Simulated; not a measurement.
# F3GeH3N with multiplicity 2: reaction (atom abstraction by a radical), part 2 of 3

Aim: the minimum-energy path and barrier of the reaction (atom abstraction by a radical). The ends are relaxed first, then joined by a nudged elastic band. Meant to form: H2–N6; to break: Ge1–H2. The start is a guess near the saddle point, from which both ends are pulled out.

UKS PBE-D4/def2-SVP. The steps go on from the part before.

## Step 5: The output, continued: pulled along the bonds that form and break, towards end B

Output, continued:

```text
1141 factors; their error is unknown
mean field -66177.11440477 eV, -2431.9640979162 hartree, gradient 2.5e-5 eV, S^2 0.751294; 0 other end points of the search recorded, 0 dependent functions left out
the calculation of the forces begins
reference -66177.11443952 eV, -2431.9640991933 hartree; 35, 34 occupied and 68, 69 virtual orbitals, 1141 factors
relax step  13: F+E_penalty+E_count = -66177.24165677 eV  Δ(F+E_penalty+E_count) = -5.904e-2 eV  max|allowed force component| = 6.114e-1 eV/Å  E_restraint = 0.01289125 eV  max|allowed force component, restraints' pulls added| = 5.460e-1 eV/Å  Δτ_max = 0.1970 Å  (32 SCF iters, accepted)
  distance H 1 - N 5 = 1.0379 Å
  distance Ge 0 - H 1 = 2.7693 Å
these checks for a lower state are left out or cut short: starts, cluster_reference, orbital_swaps, neighbouring_geometries, increment
1141 factors; their error is unknown
mean field -66177.18628503 eV, -2431.9667394669 hartree, gradient 2.4e-5 eV, S^2 0.751421; 0 other end points of the search recorded, 0 dependent functions left out
the calculation of the forces begins
reference -66177.18631927 eV, -2431.9667407254 hartree; 35, 34 occupied and 68, 69 virtual orbitals, 1141 factors
relax step  14: F+E_penalty+E_count = -66177.31492010 eV  Δ(F+E_penalty+E_count) = -7.326e-2 eV  max|allowed force component| = 6.807e-1 eV/Å  E_restraint = 0.01094299 eV  max|allowed force component, restraints' pulls added| = 6.807e-1 eV/Å  Δτ_max = 0.1954 Å  (32 SCF iters, accepted)
  distance H 1 - N 5 = 1.0386 Å
  distance Ge 0 - H 1 = 2.7665 Å
these checks for a lower state are left out or cut short: starts, cluster_reference, orbital_swaps, neighbouring_geometries, increment
1141 factors; their error is unknown
mean field -66177.25599686 eV, -2431.9693013293 hartree, gradient 1.4e-5 eV, S^2 0.751492; 0 other end points of the search recorded, 0 dependent functions left out
the calculation of the forces begins
reference -66177.25603090 eV, -2431.9693025802 hartree; 35, 34 occupied and 68, 69 virtual orbitals, 1141 factors
relax step  15: F+E_penalty+E_count = -66177.38634672 eV  Δ(F+E_penalty+E_count) = -7.143e-2 eV  max|allowed force component| = 5.117e-1 eV/Å  E_restraint = 0.00731890 eV  max|allowed force component, restraints' pulls added| = 5.117e-1 eV/Å  Δτ_max = 0.1950 Å  (32 SCF iters, accepted)
  distance H 1 - N 5 = 1.0403 Å
  distance Ge 0 - H 1 = 2.7600 Å
these checks for a lower state are left out or cut short: starts, cluster_reference, orbital_swaps, neighbouring_geometries, increment
1141 factors; their error is unknown
mean field evaluation 192: about -66177.3045 eV, gradient 2.3e-1 eV
mean field -66177.30526879 eV, -2431.9711120396 hartree, gradient 1.3e-5 eV, S^2 0.751503; 0 other end points of the search recorded, 0 dependent functions left out
the calculation of the forces begins
reference -66177.30530257 eV, -2431.9711132807 hartree; 35, 34 occupied and 68, 69 virtual orbitals, 1141 factors
relax step  16: F+E_penalty+E_count = -66177.43665677 eV  Δ(F+E_penalty+E_count) = -5.031e-2 eV  max|allowed force component| = 5.037e-1 eV/Å  E_restraint = 0.00506697 eV  max|allowed force component, restraints' pulls added| = 4.366e-1 eV/Å  Δτ_max = 0.2000 Å  (32 SCF iters, accepted)
  distance H 1 - N 5 = 1.0427 Å
  distance Ge 0 - H 1 = 2.7563 Å
these checks for a lower state are left out or cut short: starts, cluster_reference, orbital_swaps, neighbouring_geometries, increment
1141 factors; their error is unknown
mean field -66177.35525095 eV, -2431.9729488498 hartree, gradient 2.7e-5 eV, S^2 0.751463; 0 other end points of the search recorded, 0 dependent functions left out
the calculation of the forces begins
reference -66177.35528466 eV, -2431.9729500888 hartree; 35, 34 occupied and 68, 69 virtual orbitals, 1141 factors
relax step  17: F+E_penalty+E_count = -66177.48825165 eV  Δ(F+E_penalty+E_count) = -5.159e-2 eV  max|allowed force component| = 5.574e-1 eV/Å  E_restraint = 0.00372480 eV  max|allowed force component, restraints' pulls added| = 4.067e-1 eV/Å  Δτ_max = 0.1954 Å  (32 SCF iters, accepted)
  distance H 1 - N 5 = 1.0445 Å
  distance Ge 0 - H 1 = 2.7470 Å
these checks for a lower state are left out or cut short: starts, cluster_reference, orbital_swaps, neighbouring_geometries, increment
1141 factors; their error is unknown
mean field -66177.39074319 eV, -2431.9742531657 hartree, gradient 1.3e-5 eV, S^2 0.751409; 0 other end points of the search recorded, 0 dependent functions left out
the calculation of the forces begins
reference -66177.39077683 eV, -2431.9742544018 hartree; 35, 34 occupied and 68, 69 virtual orbitals, 1141 factors
relax step  18: F+E_penalty+E_count = -66177.52521076 eV  Δ(F+E_penalty+E_count) = -3.696e-2 eV  max|allowed force component| = 4.952e-1 eV/Å  E_restraint = 0.00445164 eV  max|allowed force component, restraints' pulls added| = 1.435e-1 eV/Å  Δτ_max = 0.2000 Å  (36 SCF iters, accepted)
  distance H 1 - N 5 = 1.0429 Å
  distance Ge 0 - H 1 = 2.7479 Å
these checks for a lower state are left out or cut short: starts, cluster_reference, orbital_swaps, neighbouring_geometries, increment
1141 factors; their error is unknown
mean field -66177.39098256 eV, -2431.9742619625 hartree, gradient 1.9e-5 eV, S^2 0.751411; 0 other end points of the search recorded, 0 dependent functions left out
the calculation of the forces begins
reference -66177.39101601 eV, -2431.9742631915 hartree; 35, 34 occupied and 68, 69 virtual orbitals, 1141 factors
relax step  19: F+E_penalty+E_count = -66177.52574060 eV  Δ(F+E_penalty+E_count) = -5.298e-4 eV  max|allowed force component| = 5.700e-1 eV/Å  E_restraint = 0.00344892 eV  max|allowed force component, restraints' pulls added| = 3.654e-1 eV/Å  Δτ_max = 0.1526 Å  (32 SCF iters, accepted)
  distance H 1 - N 5 = 1.0449 Å
  distance Ge 0 - H 1 = 2.7486 Å
these checks for a lower state are left out or cut short: starts, cluster_reference, orbital_swaps, neighbouring_geometries, increment
1141 factors; their error is unknown
mean field evaluation 224: about -66177.4010 eV, gradient 1.5e-5 eV
mean field -66177.40101857 eV, -2431.9746307789 hartree, gradient 1.5e-5 eV, S^2 0.751404; 0 other end points of the search recorded, 0 dependent functions left out
the calculation of the forces begins
reference -66177.40105207 eV, -2431.9746320101 hartree; 35, 34 occupied and 68, 69 virtual orbitals, 1141 factors
relax step  20: F+E_penalty+E_count = -66177.53588833 eV  Δ(F+E_penalty+E_count) = -1.015e-2 eV  max|allowed force component| = 4.953e-1 eV/Å  E_restraint = 0.00459976 eV  max|allowed force component, restraints' pulls added| = 1.231e-1 eV/Å  Δτ_max = 0.0386 Å  (31 SCF iters, accepted)
  distance H 1 - N 5 = 1.0425 Å
  distance Ge 0 - H 1 = 2.7490 Å
1141 factors; their error is unknown
mean field -66177.40101857 eV, -2431.9746307789 hartree, gradient 1.5e-5 eV, S^2 0.751404; 1 other end points of the search recorded, 0 dependent functions left out
the calculation of the forces begins
reference -66177.40105207 eV, -2431.9746320101 hartree; 35, 34 occupied and 68, 69 virtual orbitals, 1141 factors
Total energy: -66177.53592183 eV, -2431.9795883822 hartree
Atom 0 at    -0.309939     0.530757     0.343900 Å, force    -0.024211     0.024636     0.007994 eV/Å
Atom 1 at     1.082087    -0.448230     2.502834 Å, force    -0.495254     0.189290     0.002788 eV/Å
Atom 2 at     1.412422     0.157652     0.144393 Å, force     0.044665    -0.025883    -0.001219 eV/Å
Atom 3 at    -0.713564     1.176914    -1.266630 Å, force    -0.013075     0.011429    -0.028231 eV/Å
Atom 4 at    -1.094881    -1.060205     0.292004 Å, force     0.000581     0.000532     0.010221 eV/Å
Atom 5 at     0.107655    -0.083130     2.566254 Å, force     0.442671    -0.209507     0.091159 eV/Å
Atom 6 at    -0.533134    -0.870872     2.742194 Å, force     0.063107     0.055550    -0.015964 eV/Å
Atom 7 at     0.050952     0.597113     3.336851 Å, force    -0.018483    -0.046046    -0.066748 eV/Å
Dipole moment:     0.072738     0.001602     1.337663 e Å
```

Wall time 42 s (4 threads of Arm Neoverse V1, shared host); peak memory 0.23 GiB.

Relaxation path:

| step | energy from step 1 (eV) | largest force component (eV/Å) |
| --- | --- | --- |
| 1 | 0.0000 | 3.4059 |
| 2 | -0.5002 | 3.7158 |
| 3 | -0.7122 | 3.6729 |
| 4 | -0.5777 | 6.1551 |
| 5 | -1.2091 | 1.7968 |
| 6 | -1.4543 | 2.2065 |
| 7 | -1.5776 | 2.6594 |
| 8 | -1.7926 | 1.2021 |
| 9 | -1.9064 | 1.2451 |
| 10 | -2.0767 | 1.1480 |
| 11 | -2.1822 | 0.6745 |
| 12 | -2.2266 | 0.5244 |
| 13 | -2.2856 | 0.6114 |
| 14 | -2.3589 | 0.6807 |
| 15 | -2.4303 | 0.5117 |
| 16 | -2.4806 | 0.5037 |
| 17 | -2.5322 | 0.5574 |
| 18 | -2.5692 | 0.4952 |
| 19 | -2.5697 | 0.5700 |
| 20 | -2.5798 | 0.4953 |

Step 1 is the start. Energies and forces in the table leave out the springs, which the log lists apart; the run stops on the force with the springs' pull added.

After: Bond lengths: Ge1–F3 1.774 Å, Ge1–F4 1.782 Å, Ge1–F5 1.775 Å, H2–N6 1.043 Å, N6–H7 1.031 Å, N6–H8 1.029 Å. Angles: F3–Ge1–F4 101.2°, F3–Ge1–F5 103.7°, F4–Ge1–F5 101.4°, H2–N6–H7 108.9°, H2–N6–H8 109.2°, H7–N6–H8 110.1°.

Pairs that crossed the distance rule for bonds on the way: came closer H2–N6; moved apart Ge1–H2.

## Step 6: Relaxing end B

It starts where the restrained run ended.

The input, input.yaml:

```yaml
crystal:
  periodic: [false, false, false]
  atoms:
    - { symbol: Ge, position_ang: [-0.309939, 0.530757, 0.3439] }
    - { symbol: H, position_ang: [1.082087, -0.44823, 2.502834] }
    - { symbol: F, position_ang: [1.412422, 0.157652, 0.144393] }
    - { symbol: F, position_ang: [-0.713564, 1.176914, -1.26663] }
    - { symbol: F, position_ang: [-1.094881, -1.060205, 0.292004] }
    - { symbol: "N", position_ang: [0.107655, -0.08313, 2.566254] }
    - { symbol: H, position_ang: [-0.533134, -0.870872, 2.742194] }
    - { symbol: H, position_ang: [0.050952, 0.597113, 3.336851] }
magnetization:
  spin_polarized: true
  initial_magnetization: 1
basis:
  gaussian: { orbitals: def2-SVP }
hamiltonian:
  xc: pbe
  dispersion: d4
relax:
  f_tol: 0.03
  max_steps: 50
output:
  orbitals: {}
```

Started as:

```bash
dft run input.yaml --threads 4 --pin off --max-ram 5120MiB --backend cpu --events-out ev --progress --plain --runs-dir out
```

The program printed:

```text
Warning: RAYON_NUM_THREADS=4 ignored (pool sized by the plan → 4); use --threads N
[... 7 set-up lines as earlier in the session ...]
1141 factors; their error is unknown
mean field evaluation 1: about -66167.2677 eV, gradient 5.5e1 eV
mean field evaluation 2: about -66132.7581 eV, gradient 1.1e2 eV
mean field evaluation 4: about -66177.2442 eV, gradient 8.1e0 eV
mean field evaluation 8: about -66177.4771 eV, gradient 2.4e-1 eV
mean field evaluation 16: about -66177.4010 eV, gradient 1.3e-4 eV
mean field -66177.40103767 eV, -2431.9746314810 hartree, gradient 4.4e-5 eV, S^2 0.751404; 0 other end points of the search recorded, 0 dependent functions left out
the calculation of the forces begins
reference -66177.40107116 eV, -2431.9746327114 hartree; 35, 34 occupied and 68, 69 virtual orbitals, 1141 factors
relax step   1: F+E_penalty+E_count = -66177.53590743 eV  Δ(F+E_penalty+E_count) = +0.000e0 eV  max|allowed force component| = 4.952e-1 eV/Å  Δτ_max = 0.0000 Å  (30 SCF iters, accepted)
these checks for a lower state are left out or cut short: starts, cluster_reference, orbital_swaps, neighbouring_geometries, increment
1141 factors; their error is unknown
mean field -66177.40542958 eV, -2431.9747928807 hartree, gradient 1.4e-5 eV, S^2 0.751407; 0 other end points of the search recorded, 0 dependent functions left out
the calculation of the forces begins
reference -66177.40546301 eV, -2431.9747941092 hartree; 35, 34 occupied and 68, 69 virtual orbitals, 1141 factors
relax step   2: F+E_penalty+E_count = -66177.54035275 eV  Δ(F+E_penalty+E_count) = -4.445e-3 eV  max|allowed force component| = 2.023e-1 eV/Å  Δτ_max = 0.0539 Å  (32 SCF iters, accepted)
these checks for a lower state are left out or cut short: starts, cluster_reference, orbital_swaps, neighbouring_geometries, increment
1141 factors; their error is unknown
mean field evaluation 32: about -66177.4072 eV, gradient 1.2e-5 eV
mean field -66177.40723107 eV, -2431.9748590841 hartree, gradient 1.2e-5 eV, S^2 0.751411; 0 other end points of the search recorded, 0 dependent functions left out
the calculation of the forces begins
reference -66177.40726445 eV, -2431.9748603107 hartree; 35, 34 occupied and 68, 69 virtual orbitals, 1141 factors
relax step   3: F+E_penalty+E_count = -66177.54214422 eV  Δ(F+E_penalty+E_count) = -1.791e-3 eV  max|allowed force component| = 7.370e-2 eV/Å  Δτ_max = 0.0265 Å  (31 SCF iters, accepted)
these checks for a lower state are left out or cut short: starts, cluster_reference, orbital_swaps, neighbouring_geometries, increment
1141 factors; their error is unknown
mean field -66177.40325956 eV, -2431.9747131337 hartree, gradient 9.8e-6 eV, S^2 0.751411; 0 other end points of the search recorded, 0 dependent functions left out
the calculation of the forces begins
reference -66177.40329287 eV, -2431.9747143578 hartree; 35, 34 occupied and 68, 69 virtual orbitals, 1141 factors
relax step   4: F+E_penalty+E_count = -66177.53831112 eV  Δ(F+E_penalty+E_count) = +3.833e-3 eV  max|allowed force component| = 3.302e-1 eV/Å  Δτ_max = 0.0262 Å  (32 SCF iters, rejected (line search))
these checks for a lower state are left out or cut short: starts, cluster_reference, orbital_swaps, neighbouring_geometries, increment
1141 factors; their error is unknown
mean field -66177.40772268 eV, -2431.9748771506 hartree, gradient 1.3e-5 eV, S^2 0.751413; 0 other end points of the search recorded, 0 dependent functions left out
the calculation of the forces begins
reference -66177.40775603 eV, -2431.9748783761 hartree; 35, 34 occupied and 68, 69 virtual orbitals, 1141 factors
relax step   5: F+E_penalty+E_count = -66177.54265150 eV  Δ(F+E_penalty+E_count) = -5.073e-4 eV  max|allowed force component| = 1.374e-2 eV/Å  Δτ_max = 0.0127 Å  (32 SCF iters, accepted)
1141 factors; their error is unknown
mean field evaluation 64: about -66177.4077 eV, gradient 1.4e-4 eV
mean field -66177.40772268 eV, -2431.9748771506 hartree, gradient 1.3e-5 eV, S^2 0.751413; 1 other end points of the search recorded, 0 dependent functions left out
the calculation of the forces begins
reference -66177.40775603 eV, -2431.9748783761 hartree; 35, 34 occupied and 68, 69 virtual orbitals, 1141 factors
Total energy: -66177.54268485 eV, -2431.9798369188 hartree
Atom 0 at    -0.304527     0.535409     0.343532 Å, force     0.013740     0.012509    -0.001223 eV/Å
Atom 1 at     1.102486    -0.363292     2.505635 Å, force     0.009372    -0.003072    -0.002515 eV/Å
Atom 2 at     1.404339     0.091514     0.143323 Å, force    -0.008939    -0.001740     0.000570 eV/Å
Atom 3 at    -0.692288     1.184041    -1.271061 Å, force     0.000226     0.000132     0.000378 eV/Å
Atom 4 at    -1.146139    -1.026172     0.307508 Å, force    -0.007769    -0.012293     0.002240 eV/Å
Atom 5 at     0.115693    -0.080601     2.571589 Å, force    -0.003411     0.000690     0.013195 eV/Å
Atom 6 at    -0.468023    -0.916220     2.709335 Å, force     0.006548     0.009545    -0.007088 eV/Å
Atom 7 at    -0.009943     0.575319     3.351940 Å, force    -0.009769    -0.005771    -0.005556 eV/Å
Dipole moment:     0.082667     0.013989     1.325941 e Å
```

Run time: 10 s. Hardware: 4 threads of Arm Neoverse V1, shared host; peak memory 0.18 GiB.

The steps of the relaxation:

| step | energy from step 1 (eV) | largest force component (eV/Å) |
| --- | --- | --- |
| 1 | 0.0000 | 0.4952 |
| 2 | -0.0044 | 0.2023 |
| 3 | -0.0062 | 0.0737 |
| 4x | -0.0024 | 0.3302 |
| 5 | -0.0067 | 0.0137 |

Step 1 is the start. 1 step was tried and not accepted (4; marked x where the table lists them).

After: Bond lengths: Ge1–F3 1.777 Å, Ge1–F4 1.783 Å, Ge1–F5 1.774 Å, H2–N6 1.029 Å, N6–H7 1.029 Å, N6–H8 1.027 Å. Angles: F3–Ge1–F4 101.4°, F3–Ge1–F5 103.5°, F4–Ge1–F5 101.5°, H2–N6–H7 109.3°, H2–N6–H8 110.0°, H7–N6–H8 110.3°.

## Step 7: The band

crystal.atoms is end A as relaxed above, and neb.final_atoms is end B, turned to lie on A. With 5 inner images the band has 7 in all. The start path is listed, through a guess of the saddle.

The input, input.yaml:

```yaml
crystal:
  periodic: [false, false, false]
  atoms:
    - { symbol: Ge, position_ang: [0.028623, -0.017123, -0.132852] }
    - { symbol: H, position_ang: [0.10602, -0.064129, 1.412348] }
    - { symbol: F, position_ang: [1.584967, 0.007703, -0.914174] }
    - { symbol: F, position_ang: [-0.805976, 1.388197, -0.736499] }
    - { symbol: F, position_ang: [-0.809902, -1.376714, -0.827838] }
    - { symbol: "N", position_ang: [0.070971, -0.045233, 3.535223] }
    - { symbol: H, position_ang: [-0.523886, -0.631948, 4.161047] }
    - { symbol: H, position_ang: [0.350783, 0.739247, 4.164545] }
magnetization:
  spin_polarized: true
  initial_magnetization: 1
basis:
  gaussian: { orbitals: def2-SVP }
hamiltonian:
  xc: pbe
  dispersion: d4
neb:
  order_check: false
  images: 5
  f_tol: 0.03
  max_iterations: 60
  final_atoms:
    - { symbol: Ge, position_ang: [-0.34437902, 0.50919323, 0.34276942] }
    - { symbol: H, position_ang: [1.14638463, -0.32507272, 2.47435628] }
    - { symbol: F, position_ang: [1.3610795, 0.07742304, 0.09309926] }
    - { symbol: F, position_ang: [-0.79488311, 1.11617491, -1.2717311] }
    - { symbol: F, position_ang: [-1.17020776, -1.0609307, 0.37211953] }
    - { symbol: "N", position_ang: [0.15955404, -0.05055006, 2.56830982] }
    - { symbol: H, position_ang: [-0.41016695, -0.88837717, 2.74556996] }
    - { symbol: H, position_ang: [0.05421868, 0.62213947, 3.33730682] }
  initial_path:
    images:
      - { positions_ang: [[0.028623, -0.017123, -0.132852], [0.10602, -0.064129, 1.412348], [1.584967, 0.007703, -0.914174], [-0.805976, 1.388197, -0.736499], [-0.809902, -1.376714, -0.827838], [0.070971, -0.045233, 3.535223], [-0.523886, -0.631948, 4.161047], [0.350783, 0.739247, 4.164545]] }
      - { positions_ang: [[0.01905304, -0.01140218, -0.08856799], [0.07069015, -0.0427573, 1.54156534], [1.5846702, 0.00528016, -0.79595042], [-0.80123427, 1.38238699, -0.67743525], [-0.80363328, -1.37482032, -0.73835502], [0.04735371, -0.0301734, 3.41014867], [-0.51447792, -0.67886146, 4.00403448], [0.39917837, 0.75034752, 4.00636019]] }
      - { positions_ang: [[0.00948308, -0.00568136, -0.04428399], [0.03536031, -0.0213856, 1.67078267], [1.5843734, 0.00285732, -0.67772683], [-0.79649255, 1.37657698, -0.6183715], [-0.79736456, -1.37292664, -0.64887204], [0.02373642, -0.01511381, 3.28507434], [-0.50506984, -0.72577492, 3.84702195], [0.44757375, 0.76144803, 3.84817539]] }
      - { positions_ang: [[-8.689e-05, 3.946e-05, 2.0e-08], [3.046e-05, -1.39e-05, 1.80000001], [1.5840766, 0.00043449, -0.55950325], [-0.79175082, 1.37076696, -0.55930774], [-0.79109584, -1.37103296, -0.55938906], [0.00011913, -5.421e-05, 3.16000001], [-0.49566176, -0.77268839, 3.69000943], [0.49596912, 0.77254855, 3.68999058]] }
      - { positions_ang: [[-0.11485093, 0.16975738, 0.11425648], [0.38214852, -0.10836684, 2.02478543], [1.50974423, 0.02609734, -0.34196908], [-0.79279492, 1.28590295, -0.7967822], [-0.91746648, -1.26766554, -0.24888619], [0.0532641, -0.01688616, 2.96276995], [-0.46716349, -0.81125132, 3.37519627], [0.34871897, 0.72241219, 3.57242933]] }
      - { positions_ang: [[-0.22961497, 0.33947531, 0.22851295], [0.76426657, -0.21671978, 2.24957086], [1.43541186, 0.05176019, -0.12443491], [-0.79383902, 1.20103893, -1.03425665], [-1.04383712, -1.16429812, 0.06161667], [0.10640907, -0.03371811, 2.76553988], [-0.43866522, -0.84981424, 3.06038312], [0.20146883, 0.67227583, 3.45486808]] }
      - { positions_ang: [[-0.34437902, 0.50919323, 0.34276942], [1.14638463, -0.32507272, 2.47435628], [1.3610795, 0.07742304, 0.09309926], [-0.79488311, 1.11617491, -1.2717311], [-1.17020776, -1.0609307, 0.37211953], [0.15955404, -0.05055006, 2.56830982], [-0.41016695, -0.88837717, 2.74556996], [0.05421868, 0.62213947, 3.33730682]] }
```

Started as:

```bash
dft run input.yaml --threads 4 --pin off --max-ram 5120MiB --backend cpu --events-out ev --progress --plain --runs-dir out
```

The program printed, shortened:

```text
Warning: RAYON_NUM_THREADS=4 ignored (pool sized by the plan → 4); use --threads N
[...]
[... 1 set-up line as earlier in the session ...]
[...]
1141 factors; their error is unknown
[...]
mean field -66175.51709194 eV, -2431.9053977521 hartree, gradient 3.2e-5 eV, S^2 0.752904; 0 other end points of the search recorded, 0 dependent functions left out
[...]
reference -66175.51712888 eV, -2431.9053991096 hartree; 35, 34 occupied and 68, 69 virtual orbitals, 1141 factors
[...]
Atom 4 at    -0.806016    -1.378310    -0.827885 Å, force    -0.000960     0.000248     0.002061 eV/Å
Atom 5 at     0.076272    -0.049410     3.534571 Å, force     0.003022    -0.001319    -0.007060 eV/Å
Atom 6 at    -0.541243    -0.619439     4.153567 Å, force    -0.000236     0.002132     0.000956 eV/Å
Atom 7 at     0.335062     0.750417     4.153239 Å, force    -0.002501    -0.001257     0.000650 eV/Å
Dipole moment:    -0.064881     0.041280     1.175397 e Å
this run last wrote the band of iteration 16 to <dir>
```

Wall time 2.2 min (4 threads of Arm Neoverse V1, shared host); peak memory 0.24 GiB.

[end of part 2 of 3]
